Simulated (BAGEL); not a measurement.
# CH3B2Br (SMILES BrC1BB1): HF/3-21G (density fitting with qzvpp-jkfit)

Aim: the vertical ionisation energy of CH3B2Br at HF/3-21G (density fitting with qzvpp-jkfit), from 2 runs. 

The calculation is run with BAGEL 1.2.2.

4 further runs of the same task are left out: 4 that didn't finish. Runs told in other sessions of the task aren't counted.

## Step 1: The structure to begin with

CH3B2Br: 7 atoms, total charge 0, spin state singlet. SMILES: `BrC1BB1`. The coordinates come from a PBE0-D4/def2-TZVP relaxation.

Bond lengths: Br1–C2 1.896 Å, C2–B3 1.445 Å, C2–B4 1.604 Å, B3–B4 1.560 Å, C2–H5 1.154 Å, B3–H6 1.178 Å, B4–H7 1.187 Å. Some angles: Br1–C2–B3 141.4°, Br1–C2–B4 157.3°, B3–C2–B4 61.3°, C2–B3–B4 64.4°, C2–B4–B3 54.3°, Br1–C2–H5 98.5°, B3–C2–H5 120.1°, B4–C2–H5 58.8°, C2–B3–H6 140.1°, B4–B3–H6 155.5°.

## Step 2: The energy at HF/3-21G (density fitting with qzvpp-jkfit)

Input file input.json:

```json
{ "bagel" : [

{
  "title" : "molecule",
  "basis" : "3-21g",
  "df_basis" : "qzvpp-jkfit",
  "angstrom" : true,
  "geometry" : [
    { "atom" : "Br", "xyz" : [   -2.218900,   -1.008100,   -0.537700 ] },
    { "atom" : "C", "xyz" : [   -0.548400,   -0.233600,   -0.085800 ] },
    { "atom" : "B", "xyz" : [    0.110800,    0.489700,    0.976800 ] },
    { "atom" : "B", "xyz" : [    0.987200,    0.189600,   -0.278500 ] },
    { "atom" : "H", "xyz" : [    0.027700,   -0.495600,   -1.050400 ] },
    { "atom" : "H", "xyz" : [   -0.112900,    0.921700,    2.050200 ] },
    { "atom" : "H", "xyz" : [    1.815700,    0.068500,   -1.120300 ] }
  ]
},
{
  "title" : "hf"
},
{
  "title" : "print",
  "file" : "orbitals.molden",
  "orbitals" : true
}

]}
```

Launch:

```console
$ BAGEL_NUM_THREADS=1 BAGEL input.json > input.out
```

Log:

```text
* using 1 threads per process

  ===============================================================
  ===============================================================

  *** Geometry ***

  { "atom" : "Br", "xyz" : [     -4.193113,     -1.905033,     -1.016106 ] },
  { "atom" : "C", "xyz" : [     -1.036326,     -0.441440,     -0.162139 ] },
  { "atom" : "B", "xyz" : [      0.209382,      0.925399,      1.845884 ] },
  { "atom" : "B", "xyz" : [      1.865538,      0.358292,     -0.526289 ] },
  { "atom" : "H", "xyz" : [      0.052345,     -0.936548,     -1.984968 ] },
  { "atom" : "H", "xyz" : [     -0.213350,      1.741761,      3.874317 ] },
  { "atom" : "H", "xyz" : [      3.431176,      0.129446,     -2.117060 ] },

  Number of auxiliary basis functions:      545

  Since a DF basis is specified, we compute 2- and 3-index integrals:
    o Being stored without compression. Storage requirement is 0.013 GB

  Number of basis functions:       55
  Number of electrons      :       54

    * METHOD: MOLECULE                             0.19

  *** RHF ***

  === Nuclear Repulsion ===
   176.6546571068

      * DIIS with orbital gradients will be used.

  === RHF iteration (3-21g) ===
      0      -2648.33780995          0.01215854           0.04
      1      -2648.39394845          0.00333488           0.04
      2      -2648.39944485          0.00113295           0.04
      3      -2648.40020508          0.00030033           0.04
      4      -2648.40030776          0.00010558           0.04
      5      -2648.40031795          0.00004144           0.04
      6      -2648.40031908          0.00001493           0.04
      7      -2648.40031924          0.00000514           0.04
      8      -2648.40031926          0.00000171           0.04
      9      -2648.40031926          0.00000049           0.04
     10      -2648.40031926          0.00000016           0.04
     11      -2648.40031926          0.00000007           0.04
     12      -2648.40031926          0.00000003           0.04
     13      -2648.40031926          0.00000001           0.04
     14      -2648.40031926          0.00000000           0.04
    * SCF iteration converged.

    * Permanent dipole moment:
           (   -0.327058,     0.170467,     0.592932) a.u.

    * METHOD: HF                                   0.73

    * METHOD: PRINT                                0.01

  ===============================================================
```

Run time: 1.1 s. Hardware: 1 thread of Arm Neoverse V2, shared host.

## Step 3: The doublet cation at the same level

Changes to input.json since step 2:

```diff
@@ -17,10 +17,4 @@
 },
-{
-  "title" : "hf"
-},
-{
-  "title" : "print",
-  "file" : "orbitals.molden",
-  "orbitals" : true
-}
+{ "title" : "uhf", "charge" : 1, "nopen" : 1 },
+{ "title" : "print", "file" : "orbitals.molden", "orbitals" : true }
```

Launch:

```console
$ BAGEL_NUM_THREADS=1 BAGEL input.json > input.out
```

Log:

```text
* using 1 threads per process

  ===============================================================
  ===============================================================

  *** Geometry ***

  { "atom" : "Br", "xyz" : [     -4.193113,     -1.905033,     -1.016106 ] },
  { "atom" : "C", "xyz" : [     -1.036326,     -0.441440,     -0.162139 ] },
  { "atom" : "B", "xyz" : [      0.209382,      0.925399,      1.845884 ] },
  { "atom" : "B", "xyz" : [      1.865538,      0.358292,     -0.526289 ] },
  { "atom" : "H", "xyz" : [      0.052345,     -0.936548,     -1.984968 ] },
  { "atom" : "H", "xyz" : [     -0.213350,      1.741761,      3.874317 ] },
  { "atom" : "H", "xyz" : [      3.431176,      0.129446,     -2.117060 ] },

  Number of auxiliary basis functions:      545

  Since a DF basis is specified, we compute 2- and 3-index integrals:
    o Being stored without compression. Storage requirement is 0.013 GB

  Number of basis functions:       55
  Number of electrons      :       54

    * METHOD: MOLECULE                             0.19

  *** Open-shell HF ***

  === Nuclear Repulsion ===
   176.6546571068

      * DIIS with orbital gradients will be used.

  === UHF iteration (3-21g) ===
      0      -2647.95009170          0.02648909           0.08
      1      -2648.03097721          0.01043021           0.08
      2      -2648.04375200          0.00490556           0.08
      3      -2648.04716829          0.00173300           0.08
      4      -2648.04875360          0.00088101           0.08
      5      -2648.04929156          0.00065165           0.08
      6      -2648.04977343          0.00037684           0.08
      7      -2648.04997684          0.00027483           0.08
      8      -2648.05016127          0.00015797           0.08
      9      -2648.05025582          0.00006858           0.08
     10      -2648.05028362          0.00003359           0.08
     11      -2648.05029447          0.00002228           0.08
     12      -2648.05029976          0.00001516           0.08
     13      -2648.05030526          0.00001287           0.08
     14      -2648.05030920          0.00001051           0.08
     15      -2648.05031302          0.00000771           0.08
     16      -2648.05031450          0.00000465           0.08
     17      -2648.05031467          0.00000296           0.08
     18      -2648.05031467          0.00000214           0.08
     19      -2648.05031468          0.00000139           0.08
     20      -2648.05031468          0.00000100           0.08
     21      -2648.05031468          0.00000083           0.08
     22      -2648.05031468          0.00000070           0.08
     23      -2648.05031469          0.00000061           0.08
     24      -2648.05031469          0.00000054           0.08
     25      -2648.05031469          0.00000052           0.08
     26      -2648.05031469          0.00000048           0.08
     27      -2648.05031469          0.00000045           0.08
     28      -2648.05031469          0.00000042           0.08
     29      -2648.05031469          0.00000034           0.08
     30      -2648.05031469          0.00000025           0.08
     31      -2648.05031469          0.00000017           0.08
     32      -2648.05031469          0.00000008           0.08
     33      -2648.05031469          0.00000005           0.08
     34      -2648.05031469          0.00000004           0.08
     35      -2648.05031469          0.00000003           0.08
     36      -2648.05031469          0.00000002           0.08
     37      -2648.05031469          0.00000001           0.08
     38      -2648.05031469          0.00000001           0.08
     39      -2648.05031469          0.00000001           0.08
    * SCF iteration converged.

    * S^2 (UHF) is 0.7950

    * Permanent dipole moment:
           (   -2.497345,    -0.920580,    -0.172337) a.u.

    * METHOD: UHF                                  3.32

    * METHOD: PRINT                                0.01

  ===============================================================
```

It took 3.9 s on 1 thread of Arm Neoverse V2, shared host.

## Step 4: What came out

At HF/3-21G (density fitting with qzvpp-jkfit):

| quantity | value |
| --- | --- |
| singlet CH3B2Br: total energy | -2648.40032 Eh |
| singlet CH3B2Br: dipole moment | 1.77 D |
| singlet CH3B2Br: HOMO energy | -9.98 eV |
| singlet CH3B2Br: LUMO energy | 2.88 eV |
| singlet CH3B2Br: HOMO–LUMO gap | 12.87 eV |
| doublet cation: total energy | -2648.05031 Eh |
| doublet cation: ⟨S²⟩ | 0.795 |
| vertical ionisation energy (to the doublet cation) | 9.524 eV |

In words: Removing an electron at fixed nuclei costs 9.52 eV (919 kJ/mol). −ε(HOMO) before ionisation, 9.98 eV, is 0.46 eV above this ionisation energy.
